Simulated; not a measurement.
# Sr3Y: one candidate structure, part 2 of 4

Where does Sr3Y go from the start given, Cu3Au (L1_2) type (Pm-3m, No. 221)?

DFT r2SCAN, scalar-relativistic, plane waves, PAW.

## Step 3: Coarse relaxation

input.yaml reads:

```yaml
crystal:
  lattice:
    - [4.9549724162, 0.0, 0.0]
    - [0.0, 4.9549724162, 0.0]
    - [0.0, 0.0, 4.9549724162]
  atoms:
    - { symbol: Sr, position: [0.0, 0.5, 0.5] }
    - { symbol: Sr, position: [0.5, 0.0, 0.5] }
    - { symbol: Sr, position: [0.5, 0.5, 0.0] }
    - { symbol: "Y", position: [0.0, 0.0, 0.0] }
basis:
  ecutwfc: 500
kpoints:
  mp_grid: { grid: [4, 4, 4] }
hamiltonian:
  xc: r2scan
scf:
  occupations: { method: gaussian, width: 0.1 }
  lower_state_search: "off"
output:
  forces: true
  stress: true
  eigenvalues: true
relax:
  adjacent_minimum: "off"
  f_tol: 0.04
  max_steps: 70
  cell: { stress_tol: 0.4 }
```

Launch:

```bash
dft run input.yaml --threads 1 --pin off --max-ram 2560MiB --backend cpu --events-out ev --progress --plain --runs-dir out
```

Log:

```text
Warning: RAYON_NUM_THREADS=1 ignored (pool sized by the plan → 1); use --threads N
Engine: dft, x86_64-unknown-linux-gnu
Pseudopotentials: kind: paw
Pseudopotential: Sr, paw, valence charge 10, recommended cutoff 500 eV (meta_gga), Sr.paw
Pseudopotential: Y, paw, valence charge 11, recommended cutoff 500 eV (meta_gga), Y.paw
Functional definition: r2SCAN
  parameter k0 = 0.174
  parameter k1 = 0.065
  parameter a1 = 4.9479
  exchange = r2scan_x(k0 = k0, k1 = k1, a1 = a1)
  correlation = r2scan_c
Crystal: 4 atoms, lattice volume = 121.653 Å³
Basis set: ecut = 500 eV, 3071 PW (Γ), exchange–correlation on 160×160×160 points (64 copies of the dense FFT grid, shifted against one another)
Bands: 25, of which v1, the nominal top of the filled ones, is band 21 counted from 1 (20 counted from 0)
Symmetry: 48 space group operations
Space group: Pm-3m (ITA 221), of the structure as read, at distance tolerance 5.0e-5 Å
k-points: 10 of 64
Non-local potential: Sr, projectors of the file, l = 0: 3, l = 1: 2, l = 2: 2
Non-local potential: Y, projectors of the file, l = 0: 3, l = 1: 2, l = 2: 2, l = 3: 1
PAW form: soft (Blöchl's): semilocal exchange-correlation on the pseudo side does not see the compensation charge
PAW frozen core: Sr, regenerated for the run's functional (the file was generated under x = pbe(κ = 0.804, μ = 0.2195149727645171), c = pbe(β = 0.06672455060314922))
PAW frozen core: Y, regenerated for the run's functional (the file was generated under x = pbe(κ = 0.804, μ = 0.2195149727645171), c = pbe(β = 0.06672455060314922))
PAW one-centre angular grid: Sr, 302 points (default); XC on 160 Gauss nodes
PAW one-centre angular grid: Y, 590 points (default); XC on 160 Gauss nodes
Initial density: superposition of atomic densities (neutral atoms: chi_scale 0, normalization atom), corrected by the library's trained network
Initial wavefunctions: pseudopotential atomic-orbital guess
Functional: x = r2scan, c = r2scan; τ floored in thin density (d = 2e-4 eV/Å³)
SCF iter   1: F=-14521.649713 eV  HF=-14521.396775 eV  |F-HF|=2.53e-1  |Δ(HF+E_count)|=         —  Δρ=3.68e-3  dr2=2.12e-2  dr2_τ=2.58e-2  ethr=1.77e-3  ⟨swp⟩=8.4  Hψ=1367  notcnv=0
preconditioner: auto → Kerker (q_TF=auto, 2.276 Å⁻¹)  [metal: Δε(μ)=0.078 eV  Ē_g=2.192 eV  σ=0.100 eV  W_gap=0.39  n_scr=26 (ndim 8)  ℏωp=10.1 eV  f_vac=0.000  D(μ)=7.72/eV (n_scr^D=80)]
SCF iter   2: F=-14521.684010 eV  HF=-14521.684214 eV  |F-HF|=2.04e-4  |Δ(HF+E_count)|=   2.87e-1  Δρ=2.88e-3  dr2=1.23e-2  dr2_τ=4.02e-4  ethr=5.17e-5  ⟨swp⟩=2.1  Hψ=619  notcnv=0  defer=3
SCF iter   3: F=-14521.687543 eV  HF=-14521.687224 eV  |F-HF|=3.19e-4  |Δ(HF+E_count)|=   3.01e-3  Δρ=8.57e-4  dr2=1.12e-3  dr2_τ=7.12e-5  ethr=2.99e-5  ⟨swp⟩=2.0  Hψ=334  notcnv=0  defer=3
SCF iter   4: F=-14521.687575 eV  HF=-14521.687645 eV  |F-HF|=7.00e-5  |Δ(HF+E_count)|=   4.21e-4  Δρ=4.89e-4  dr2=4.94e-4  dr2_τ=5.87e-6  ethr=2.74e-6  ⟨swp⟩=2.6  Hψ=461  notcnv=0  defer=3
SCF iter   5: F=-14521.687669 eV  HF=-14521.687661 eV  |F-HF|=7.24e-6  |Δ(HF+E_count)|=   1.63e-5  Δρ=1.63e-4  dr2=4.46e-5  dr2_τ=6.95e-7  ethr=1.21e-6  ⟨swp⟩=1.8  Hψ=302  notcnv=0  defer=3
SCF iter   6: F=-14521.687673 eV  HF=-14521.687671 eV  |F-HF|=2.48e-6  |Δ(HF+E_count)|=   9.69e-6  Δρ=7.35e-5  dr2=8.16e-6  dr2_τ=7.16e-8  ethr=1.09e-7  ⟨swp⟩=1.1  Hψ=248  notcnv=0  defer=3
SCF iter   7: F=-14521.687674 eV  HF=-14521.687674 eV  |F-HF|=2.30e-7  |Δ(HF+E_count)|=   2.71e-6  Δρ=2.13e-5  dr2=6.79e-7  dr2_τ=1.41e-8  ethr=1.99e-8  ⟨swp⟩=1.7  Hψ=321  notcnv=0  defer=3
SCF iter   8: F=-14521.687674 eV  HF=-14521.687674 eV  |F-HF|=4.74e-8  |Δ(HF+E_count)|=   2.32e-7  Δρ=1.01e-5  dr2=1.51e-7  dr2_τ=1.20e-9  ethr=1.66e-9  ⟨swp⟩=1.7  Hψ=260  notcnv=0  defer=3
SCF iter   9: F=-14521.687674 eV  HF=-14521.687674 eV  |F-HF|=2.29e-10  |Δ(HF+E_count)|=   5.84e-8  Δρ=4.49e-7  dr2=2.88e-10  dr2_τ=1.20e-11  ethr=2.44e-10  ⟨swp⟩=7.4  Hψ=1075  notcnv=0
SCF 1 converged in 9 iterations: F = -14521.687674 eV  dr2 = 2.88e-10
relax step   1: F+E_penalty+E_count = -14521.68767399 eV  Δ(F+E_penalty+E_count) = +0.000e0 eV  max|allowed force component| = 1.581e-29 eV/Å  Δτ_max = 0.0000 Å  P = +14.236 GPa  Ω = 121.653 Å³  (9 SCF iters, dr2 threshold 1.00e-7 eV, accepted)
Crystal: 4 atoms, lattice volume = 140.326 Å³
Basis set: ecut = 500 eV, 3575 PW (Γ), exchange–correlation on 160×160×160 points (64 copies of the dense FFT grid, shifted against one another)
Initial density: handed on by an earlier stage of this run
Initial wavefunctions: those handed on with the density
iter 1 solved again at ethr=9.96e-5 eV; its pass at ethr=3.10e-3 eV (dr2=4.08e-2 eV) is discarded
SCF iter   1: F=-14522.931666 eV  HF=-14521.994705 eV  |F-HF|=9.37e-1  |Δ(HF+E_count)|=         —  Δρ=6.14e-3  dr2=4.59e-2  dr2_τ=3.57e-1  ethr=9.96e-5  ⟨swp⟩=1.9  Hψ=1550  notcnv=0
preconditioner: auto → Kerker (q_TF=auto, 2.222 Å⁻¹)  [metal: Δε(μ)=0.058 eV  Ē_g=1.990 eV  σ=0.100 eV  W_gap=0.32  n_scr=26 (ndim 8)  ℏωp=9.4 eV  f_vac=0.000  D(μ)=7.97/eV (n_scr^D=80)]
SCF iter   2: F=-14522.982579 eV  HF=-14522.984248 eV  |F-HF|=1.67e-3  |Δ(HF+E_count)|=   9.90e-1  Δρ=1.63e-3  dr2=4.94e-3  dr2_τ=1.33e-3  ethr=9.96e-5  ⟨swp⟩=2.0  Hψ=540  notcnv=0
SCF iter   3: F=-14522.983552 eV  HF=-14522.983929 eV  |F-HF|=3.78e-4  |Δ(HF+E_count)|=   3.18e-4  Δρ=8.18e-4  dr2=1.44e-3  dr2_τ=4.07e-5  ethr=1.20e-5  ⟨swp⟩=2.2  Hψ=334  notcnv=0
SCF iter   4: F=-14522.983931 eV  HF=-14522.983948 eV  |F-HF|=1.70e-5  |Δ(HF+E_count)|=   1.86e-5  Δρ=1.92e-4  dr2=7.31e-5  dr2_τ=6.38e-6  ethr=3.51e-6  ⟨swp⟩=2.2  Hψ=434  notcnv=0
SCF iter   5: F=-14522.983926 eV  HF=-14522.983925 eV  |F-HF|=4.56e-7  |Δ(HF+E_count)|=   2.29e-5  Δρ=7.74e-5  dr2=8.70e-6  dr2_τ=1.51e-6  ethr=1.78e-7  ⟨swp⟩=2.1  Hψ=303  notcnv=0
SCF iter   6: F=-14522.983927 eV  HF=-14522.983927 eV  |F-HF|=8.92e-8  |Δ(HF+E_count)|=   1.50e-6  Δρ=4.04e-5  dr2=2.48e-6  dr2_τ=2.02e-7  ethr=2.12e-8  ⟨swp⟩=2.4  Hψ=360  notcnv=0
SCF iter   7: F=-14522.983927 eV  HF=-14522.983927 eV  |F-HF|=8.02e-8  |Δ(HF+E_count)|=   2.77e-7  Δρ=1.76e-5  dr2=5.45e-7  dr2_τ=4.04e-8  ethr=6.05e-9  ⟨swp⟩=2.4  Hψ=329  notcnv=0
SCF iter   8: F=-14522.983927 eV  HF=-14522.983927 eV  |F-HF|=3.13e-8  |Δ(HF+E_count)|=   2.30e-8  Δρ=1.04e-5  dr2=1.97e-7  dr2_τ=1.22e-8  ethr=9.76e-10  ⟨swp⟩=5.6  Hψ=1010  notcnv=0
SCF 2 converged in 8 iterations: F = -14522.983927 eV  dr2 = 1.97e-7
relax step   2: F+E_penalty+E_count = -14522.98392682 eV  Δ(F+E_penalty+E_count) = -1.296e0 eV  max|allowed force component| = 6.097e-30 eV/Å  Δτ_max = 0.0000 Å  P = +8.418 GPa  Ω = 140.326 Å³  energy of the carried Pulay correction = -1.193e-3 eV  (8 SCF iters, dr2 threshold 4.00e-7 eV, accepted)
Crystal: 4 atoms, lattice volume = 160.819 Å³
Basis set: ecut = 500 eV, 4067 PW (Γ), exchange–correlation on 160×160×160 points (64 copies of the dense FFT grid, shifted against one another)
iter 1 solved again at ethr=4.39e-5 eV; its pass at ethr=3.10e-3 eV (dr2=1.80e-2 eV) is discarded
SCF iter   1: F=-14523.732339 eV  HF=-14522.868774 eV  |F-HF|=8.64e-1  |Δ(HF+E_count)|=         —  Δρ=4.25e-3  dr2=2.17e-2  dr2_τ=3.26e-1  ethr=4.39e-5  ⟨swp⟩=3.0  Hψ=1772  notcnv=0
preconditioner: auto → Resta (q_TF=auto, 2.173 Å⁻¹)  ε∞=21.1  [insulator: Δε(μ)=0.168 eV  Ē_g=1.960 eV  σ=0.100 eV  W_gap=0.52  n_scr=26 (ndim 8)  ℏωp=8.8 eV  f_vac=0.000  D(μ)=8.73/eV (n_scr^D=80)  ε∞_Penn≈21.1]
SCF iter   2: F=-14523.771597 eV  HF=-14523.773163 eV  |F-HF|=1.57e-3  |Δ(HF+E_count)|=   9.04e-1  Δρ=1.18e-3  dr2=4.94e-3  dr2_τ=1.02e-3  ethr=4.39e-5  ⟨swp⟩=2.1  Hψ=541  notcnv=0
preconditioner: auto → Kerker (q_TF=auto, 2.173 Å⁻¹)  [metal: Δε(μ)=0.031 eV  Ē_g=1.942 eV  σ=0.100 eV  W_gap=0.17  n_scr=26 (ndim 8)  ℏωp=8.8 eV  f_vac=0.000  D(μ)=8.51/eV (n_scr^D=80)]
SCF iter   3: F=-14523.773186 eV  HF=-14523.773337 eV  |F-HF|=1.51e-4  |Δ(HF+E_count)|=   1.73e-4  Δρ=7.39e-4  dr2=1.66e-3  dr2_τ=2.41e-5  ethr=1.21e-5  ⟨swp⟩=1.8  Hψ=308  notcnv=0
SCF iter   4: F=-14523.773718 eV  HF=-14523.773720 eV  |F-HF|=1.90e-6  |Δ(HF+E_count)|=   3.83e-4  Δρ=1.63e-4  dr2=8.32e-5  dr2_τ=9.18e-6  ethr=4.05e-6  ⟨swp⟩=2.1  Hψ=351  notcnv=0
SCF iter   5: F=-14523.773729 eV  HF=-14523.773729 eV  |F-HF|=2.00e-7  |Δ(HF+E_count)|=   9.14e-6  Δρ=4.85e-5  dr2=5.26e-6  dr2_τ=5.84e-7  ethr=2.03e-7  ⟨swp⟩=3.0  Hψ=478  notcnv=0
SCF iter   6: F=-14523.773729 eV  HF=-14523.773729 eV  |F-HF|=8.95e-8  |Δ(HF+E_count)|=   5.71e-8  Δρ=1.97e-5  dr2=7.48e-7  dr2_τ=6.16e-8  ethr=1.28e-8  ⟨swp⟩=1.5  Hψ=265  notcnv=0
SCF iter   7: F=-14523.773729 eV  HF=-14523.773729 eV  |F-HF|=1.71e-8  |Δ(HF+E_count)|=   1.50e-7  Δρ=7.36e-6  dr2=1.03e-7  dr2_τ=1.31e-8  ethr=9.76e-10  ⟨swp⟩=6.8  Hψ=1166  notcnv=0
SCF 3 converged in 7 iterations: F = -14523.773729 eV  dr2 = 1.03e-7
relax step   3: F+E_penalty+E_count = -14523.77372924 eV  Δ(F+E_penalty+E_count) = -7.898e-1 eV  max|allowed force component| = 1.742e-30 eV/Å  Δτ_max = 0.0000 Å  P = +4.221 GPa  Ω = 160.819 Å³  energy of the carried Pulay correction = -2.322e-3 eV  (7 SCF iters, dr2 threshold 4.00e-7 eV, accepted)
Crystal: 4 atoms, lattice volume = 183.791 Å³
Basis set: ecut = 500 eV, 4697 PW (Γ), exchange–correlation on 160×160×160 points (64 copies of the dense FFT grid, shifted against one another)
iter 1 solved again at ethr=4.29e-5 eV; its pass at ethr=3.10e-3 eV (dr2=1.76e-2 eV) is discarded
SCF iter   1: F=-14524.099406 eV  HF=-14523.280307 eV  |F-HF|=8.19e-1  |Δ(HF+E_count)|=         —  Δρ=3.34e-3  dr2=1.96e-2  dr2_τ=3.15e-1  ethr=4.29e-5  ⟨swp⟩=2.8  Hψ=1750  notcnv=0
preconditioner: auto → Kerker (q_TF=auto, 2.125 Å⁻¹)  [metal: Δε(μ)=0.015 eV  Ē_g=1.853 eV  σ=0.100 eV  W_gap=0.08  n_scr=26 (ndim 8)  ℏωp=8.2 eV  f_vac=0.000  D(μ)=7.91/eV (n_scr^D=80)]
SCF iter   2: F=-14524.140508 eV  HF=-14524.141318 eV  |F-HF|=8.10e-4  |Δ(HF+E_count)|=   8.61e-1  Δρ=1.06e-3  dr2=4.57e-3  dr2_τ=9.09e-4  ethr=4.29e-5  ⟨swp⟩=2.4  Hψ=545  notcnv=0
SCF iter   3: F=-14524.141908 eV  HF=-14524.141702 eV  |F-HF|=2.06e-4  |Δ(HF+E_count)|=   3.84e-4  Δρ=7.49e-4  dr2=1.80e-3  dr2_τ=2.16e-5  ethr=1.11e-5  ⟨swp⟩=1.8  Hψ=312  notcnv=0
SCF iter   4: F=-14524.142317 eV  HF=-14524.142289 eV  |F-HF|=2.76e-5  |Δ(HF+E_count)|=   5.88e-4  Δρ=1.79e-4  dr2=7.65e-5  dr2_τ=3.45e-5  ethr=4.38e-6  ⟨swp⟩=2.6  Hψ=475  notcnv=0
SCF iter   5: F=-14524.142324 eV  HF=-14524.142331 eV  |F-HF|=6.70e-6  |Δ(HF+E_count)|=   4.12e-5  Δρ=6.49e-5  dr2=1.44e-5  dr2_τ=6.14e-7  ethr=1.87e-7  ⟨swp⟩=3.0  Hψ=476  notcnv=0
SCF iter   6: F=-14524.142329 eV  HF=-14524.142331 eV  |F-HF|=1.31e-6  |Δ(HF+E_count)|=   1.91e-8  Δρ=1.75e-5  dr2=1.90e-6  dr2_τ=1.44e-8  ethr=3.51e-8  ⟨swp⟩=2.2  Hψ=320  notcnv=0
SCF iter   7: F=-14524.142330 eV  HF=-14524.142330 eV  |F-HF|=6.33e-10  |Δ(HF+E_count)|=   2.66e-7  Δρ=1.52e-6  dr2=5.93e-9  dr2_τ=1.48e-9  ethr=9.76e-10  ⟨swp⟩=7.4  Hψ=1205  notcnv=0
SCF 4 converged in 7 iterations: F = -14524.142330 eV  dr2 = 5.93e-9
relax step   4: F+E_penalty+E_count = -14524.14233046 eV  Δ(F+E_penalty+E_count) = -3.686e-1 eV  max|allowed force component| = 7.593e-30 eV/Å  Δτ_max = 0.0000 Å  P = +1.195 GPa  Ω = 183.791 Å³  energy of the carried Pulay correction = -3.411e-3 eV  (7 SCF iters, dr2 threshold 4.00e-7 eV, accepted)
Crystal: 4 atoms, lattice volume = 194.759 Å³
Basis set: ecut = 500 eV, 4945 PW (Γ), exchange–correlation on 160×160×160 points (64 copies of the dense FFT grid, shifted against one another)
iter 1 solved again at ethr=5.40e-6 eV; its pass at ethr=3.10e-3 eV (dr2=2.21e-3 eV) is discarded
SCF iter   1: F=-14524.180673 eV  HF=-14524.009430 eV  |F-HF|=1.71e-1  |Δ(HF+E_count)|=         —  Δρ=1.21e-3  dr2=2.13e-3  dr2_τ=5.73e-2  ethr=5.40e-6  ⟨swp⟩=2.6  Hψ=1736  notcnv=0
preconditioner: auto → Kerker (q_TF=auto, 2.104 Å⁻¹)  [metal: Δε(μ)=0.039 eV  Ē_g=1.830 eV  σ=0.100 eV  W_gap=0.21  n_scr=26 (ndim 8)  ℏωp=8.0 eV  f_vac=0.000  D(μ)=7.88/eV (n_scr^D=80)]
SCF iter   2: F=-14524.187284 eV  HF=-14524.188665 eV  |F-HF|=1.38e-3  |Δ(HF+E_count)|=   1.79e-1  Δρ=5.83e-4  dr2=2.45e-3  dr2_τ=1.44e-4  ethr=5.19e-6  ⟨swp⟩=3.0  Hψ=583  notcnv=0
SCF iter   3: F=-14524.188182 eV  HF=-14524.188534 eV  |F-HF|=3.52e-4  |Δ(HF+E_count)|=   1.31e-4  Δρ=4.01e-4  dr2=9.11e-4  dr2_τ=8.23e-6  ethr=5.19e-6  ⟨swp⟩=1.7  Hψ=302  notcnv=0
SCF iter   4: F=-14524.188565 eV  HF=-14524.188557 eV  |F-HF|=7.77e-6  |Δ(HF+E_count)|=   2.27e-5  Δρ=1.14e-4  dr2=3.02e-5  dr2_τ=7.85e-6  ethr=2.22e-6  ⟨swp⟩=2.5  Hψ=395  notcnv=0
SCF iter   5: F=-14524.188567 eV  HF=-14524.188576 eV  |F-HF|=9.30e-6  |Δ(HF+E_count)|=   1.94e-5  Δρ=5.94e-5  dr2=1.58e-5  dr2_τ=6.78e-7  ethr=7.37e-8  ⟨swp⟩=3.1  Hψ=511  notcnv=0
SCF iter   6: F=-14524.188574 eV  HF=-14524.188576 eV  |F-HF|=1.55e-6  |Δ(HF+E_count)|=   6.97e-7  Δρ=2.09e-5  dr2=2.50e-6  dr2_τ=7.42e-8  ethr=3.87e-8  ⟨swp⟩=1.9  Hψ=277  notcnv=0
SCF iter   7: F=-14524.188575 eV  HF=-14524.188575 eV  |F-HF|=2.11e-8  |Δ(HF+E_count)|=   1.23e-7  Δρ=4.50e-6  dr2=6.84e-8  dr2_τ=2.18e-9  ethr=9.76e-10  ⟨swp⟩=5.2  Hψ=1213  notcnv=0
SCF 5 converged in 7 iterations: F = -14524.188575 eV  dr2 = 6.84e-8
relax step   5: F+E_penalty+E_count = -14524.18857544 eV  Δ(F+E_penalty+E_count) = -4.624e-2 eV  max|allowed force component| = 3.303e-30 eV/Å  Δτ_max = 0.0000 Å  P = +0.199 GPa  Ω = 194.759 Å³  energy of the carried Pulay correction = -3.877e-3 eV  (7 SCF iters, dr2 threshold 4.00e-7 eV, accepted)
Basis set: ecut = 500 eV, 4945 PW (Γ), exchange–correlation on 180×180×180 points (64 copies of the dense FFT grid, shifted against one another)
Initial wavefunctions: pseudopotential atomic-orbital guess (no wavefunctions were taken with the density)
iter 1 solved again at ethr=4.91e-7 eV; its pass at ethr=3.10e-3 eV (dr2=2.01e-4 eV) is discarded
SCF iter   1: F=-14524.197753 eV  HF=-14524.197595 eV  |F-HF|=1.58e-4  |Δ(HF+E_count)|=         —  Δρ=6.35e-4  dr2=1.05e-4  dr2_τ=4.38e-4  ethr=4.91e-7  ⟨swp⟩=3.7  Hψ=2153  notcnv=0
preconditioner: auto → Kerker (q_TF=auto, 2.104 Å⁻¹)  [metal: Δε(μ)=0.039 eV  Ē_g=1.845 eV  σ=0.100 eV  W_gap=0.21  n_scr=26 (ndim 8)  ℏωp=8.0 eV  f_vac=0.000  D(μ)=8.38/eV (n_scr^D=80)]
SCF iter   2: F=-14524.197761 eV  HF=-14524.197724 eV  |F-HF|=3.71e-5  |Δ(HF+E_count)|=   1.28e-4  Δρ=3.43e-4  dr2=2.96e-5  dr2_τ=3.04e-5  ethr=2.56e-7  ⟨swp⟩=2.0  Hψ=446  notcnv=0
SCF iter   3: F=-14524.197763 eV  HF=-14524.197763 eV  |F-HF|=1.35e-7  |Δ(HF+E_count)|=   3.94e-5  Δρ=1.87e-5  dr2=3.28e-7  dr2_τ=8.00e-8  ethr=7.23e-8  ⟨swp⟩=3.0  Hψ=591  notcnv=0
SCF iter   4: F=-14524.197685 eV  HF=-14524.197685 eV  |F-HF|=9.11e-9  |Δ(HF+E_count)|=   7.81e-5  Δρ=2.52e-6  dr2=2.10e-8  dr2_τ=1.42e-9  ethr=8.00e-10  ⟨swp⟩=2.0  Hψ=457  notcnv=0
SCF iter   5: F=-14524.197685 eV  HF=-14524.197685 eV  |F-HF|=5.26e-10  |Δ(HF+E_count)|=   1.27e-8  Δρ=1.20e-6  dr2=7.08e-9  dr2_τ=3.56e-10  ethr=6.24e-12  ⟨swp⟩=6.6  Hψ=1122  notcnv=0
SCF iter   6: F=-14524.197685 eV  HF=-14524.197685 eV  |F-HF|=2.86e-10  |Δ(HF+E_count)|=   1.66e-9  Δρ=5.31e-7  dr2=1.03e-9  dr2_τ=7.78e-11  ethr=6.24e-12  ⟨swp⟩=4.9  Hψ=958  notcnv=0
SCF 6 converged in 6 iterations: F = -14524.197685 eV  dr2 = 1.03e-9
relax step   6: F+E_penalty+E_count = -14524.19768511 eV  Δ(F+E_penalty+E_count) = -9.110e-3 eV  max|allowed force component| = 4.618e-30 eV/Å  Δτ_max = 0.0000 Å  P = +0.218 GPa  Ω = 194.759 Å³  stress off target by 2.18e-1 GPa  SCF on the basis re-selected at this cell (its energy is not comparable with the rows above)  (6 SCF iters)
basis re-selected at this cell: Δ(F+E_penalty+E_count) = -9.110e-3 eV, ΔP = +0.018 GPa vs the last step (what re-selecting the basis moved, of the pressure what is left beyond the Pulay correction that the steps carried, after the strain that the cell walked since its last selection, with what the two solves' SCF thresholds leave and, on support functions, any second-order correction that the steps lacked; it is no measure of the basis error at this ecutwfc). The dense FFT grid was sized anew with the basis: this SCF ran on 45×45×45 points, the steps before it on 40×40×40, so part of this shift can come from that change (see relax.cell in the input reference). This SCF's stress stands 2.18e-1 GPa from its target on what of the cell is left free (relax.cell.stress_tol is 4.00e-1 GPa) and its largest allowed force component is 4.62e-30 eV/Å (relax.f_tol is 4.00e-2 eV/Å): within both
SCF converged after 6 iterations
Free energy (F): -14524.197685 eV
Harris-Foulkes:  -14524.197685 eV  (|F-HF|=2.86e-10)
Internal energy: -14524.155826 eV  (E = F + TS)
E sigma→0 (E₀):  -14524.176756 eV
Entropy (-TS):   -0.041859 eV (-10.465 meV/atom)
Fermi energy:    5.918121 eV
--- Per-component energies (eV) ---
  E_band       = -576.609518
  E_kinetic    = 1028.179070
  E_local      = -2964.026961  (includes V_loc(G=0)·N_el)
  E_nonlocal   = 656.079910
  E_hartree    = 790.043433
  E_xc         = -649.819490
  E_vxc        = -742.462346  (∫ρ·V_xc dr)
  E_paw        = -10988.659046  (= ΣΔE_a)
  E_vpaw       = -174.456703  (= ΣTr[D̂ρ^β])
  E_aug_tail   = 0.000001  (compensation charges beyond the density's cutoff)
  E_vtau       = 39.990160  (kinetic-family band-sum trace: ∫τ·v_τ [+ j·A + Jᵃ·Aᵃ] dr)
  E_ewald      = -2395.360680
  E_core_change = -0.592063  (= ΣΔE_core)
  E_smearing   = -0.041859  (= −TS)
  E_closure    = 0.000000  (closes the sum)
  Σ components = -14524.197685   (vs F -14524.197685, Δ=0.00e0)
--- Forces (eV/Å), atoms counted from 1 ---
  atom   1  Sr    -0.00000000     0.00000000     0.00000000
  atom   2  Sr     0.00000000    -0.00000000     0.00000000
  atom   3  Sr    -0.00000000    -0.00000000     0.00000000
  atom   4  Y     -0.00000000     0.00000000     0.00000000
  max |Σ_I F_I| component: 6.31e-30 eV/Å
--- Stress (GPa, compression-positive) ---
        0.217831       0.000000      -0.000000
       -0.000000       0.217831       0.000000
       -0.000000       0.000000       0.217831
  P = ⅓ Tr σ = 0.2178 GPa (2.178 kbar)
--- Band table (eV; the first three rows and the last of 10) ---
  k-point 0: bands = ["-39.8147", "-31.6485", "-31.6219", "-31.6219", "-19.0662", "-19.0662", "-19.0662", "-13.1341", "-13.1341", "-13.1341", "-12.9773", "-12.9773", "-12.9773", "-12.9249", "-12.9249", "-12.9249", "1.7826", "4.9757", "4.9757", "5.0381", "5.9446", "5.9446", "5.9446", "7.0887", "7.0887"]
  k-point 1: bands = ["-39.8147", "-31.6451", "-31.6253", "-31.6219", "-19.0665", "-19.0661", "-19.0661", "-13.1186", "-13.1186", "-13.1076", "-12.9837", "-12.9837", "-12.9793", "-12.9581", "-12.9350", "-12.9350", "2.1637", "4.4699", "5.2392", "5.3623", "6.0479", "6.0479", "6.1315", "6.8667", "6.8667"]
  k-point 2: bands = ["-39.8147", "-31.6396", "-31.6308", "-31.6219", "-19.0668", "-19.0660", "-19.0660", "-13.0990", "-13.0990", "-13.0518", "-13.0205", "-12.9957", "-12.9957", "-12.9814", "-12.9436", "-12.9436", "3.0690", "3.3538", "5.5767", "5.9198", "6.2421", "6.2421", "6.4306", "6.5675", "6.5675"]
  k-point 9: bands = ["-39.8146", "-31.6307", "-31.6307", "-31.6307", "-19.0674", "-19.0674", "-19.0674", "-13.2317", "-13.0884", "-13.0884", "-13.0884", "-12.9580", "-12.9580", "-12.9075", "-12.9075", "-12.9075", "4.2545", "4.7052", "4.7052", "4.7052", "5.8813", "5.8813", "5.8813", "6.1354", "7.2135"]
--- Relaxed structure (5 steps of the walk, 5 accepted, 1 SCFs on fresh bases) ---
  F+E_penalty+E_count = -14524.19768511 eV   max|allowed force component| = 4.618e-30 eV/Å   (the final SCF, on the basis selected at the relaxed cell)
  cell:  # Å, volume = 194.7591 Å³
    - [5.796500595224425, -4.429638872090642e-33, -2.3111159332646827e-33]
    - [1.6049416203226963e-33, 5.796500595224425, 2.5679065925163143e-34]
    - [1.7975346147614206e-33, 2.5679065925163143e-34, 5.796500595224426]
  atoms:
    - { symbol: Sr, position: [-3.299784818886813e-35, 0.5, 0.49999999999999994] }
    - { symbol: Sr, position: [0.5, 4.225951416843193e-36, 0.49999999999999994] }
    - { symbol: Sr, position: [0.5, 0.5, 2.6317302236612396e-36] }
    - { symbol: Y, position: [-1.761234841992149e-35, -3.0619168948310465e-36, 1.0122039321846273e-36] }
```

Run time: 82 s. Hardware: 1 thread of Intel Xeon Platinum 8259CL at 2.50GHz (Skylake/Cascade Lake), shared host; peak memory 0.86 GiB.

Step by step:

```
step  E - E(step 1) (eV/cell)  largest force component (eV/Å)  pressure (GPa)  volume (Å³)
   1                   0.0000                          0.0000           14.24       121.65
   2                  -1.2963                          0.0000            8.42       140.33
   3                  -2.0861                          0.0000            4.22       160.82
   4                  -2.4547                          0.0000            1.20       183.79
   5                  -2.5009                          0.0000            0.20       194.76
   6                  -2.5100                          0.0000            0.22       194.76
```

Step 1 is the start. Step 6 repeats the geometry before it on a plane-wave basis chosen anew for that cell, so its energy need not be comparable with the rows above.

|  | before | after | change |
| --- | --- | --- | --- |
| a (Å) | 4.955 | 5.797 | +17.0 % |
| b (Å) | 4.955 | 5.797 | +17.0 % |
| c (Å) | 4.955 | 5.797 | +17.0 % |
| volume (Å³/atom) | 30.41 | 48.69 | +60.1 % |
| shortest distance (Å) | 3.504 | 4.099 | +17.0 % |
| space group (0.01 Å) | Pm-3m | Pm-3m | same |

The run keeps the 48 symmetry operations of the start, so it could not have lowered the symmetry.

(Part 2 of 4 ends here.)
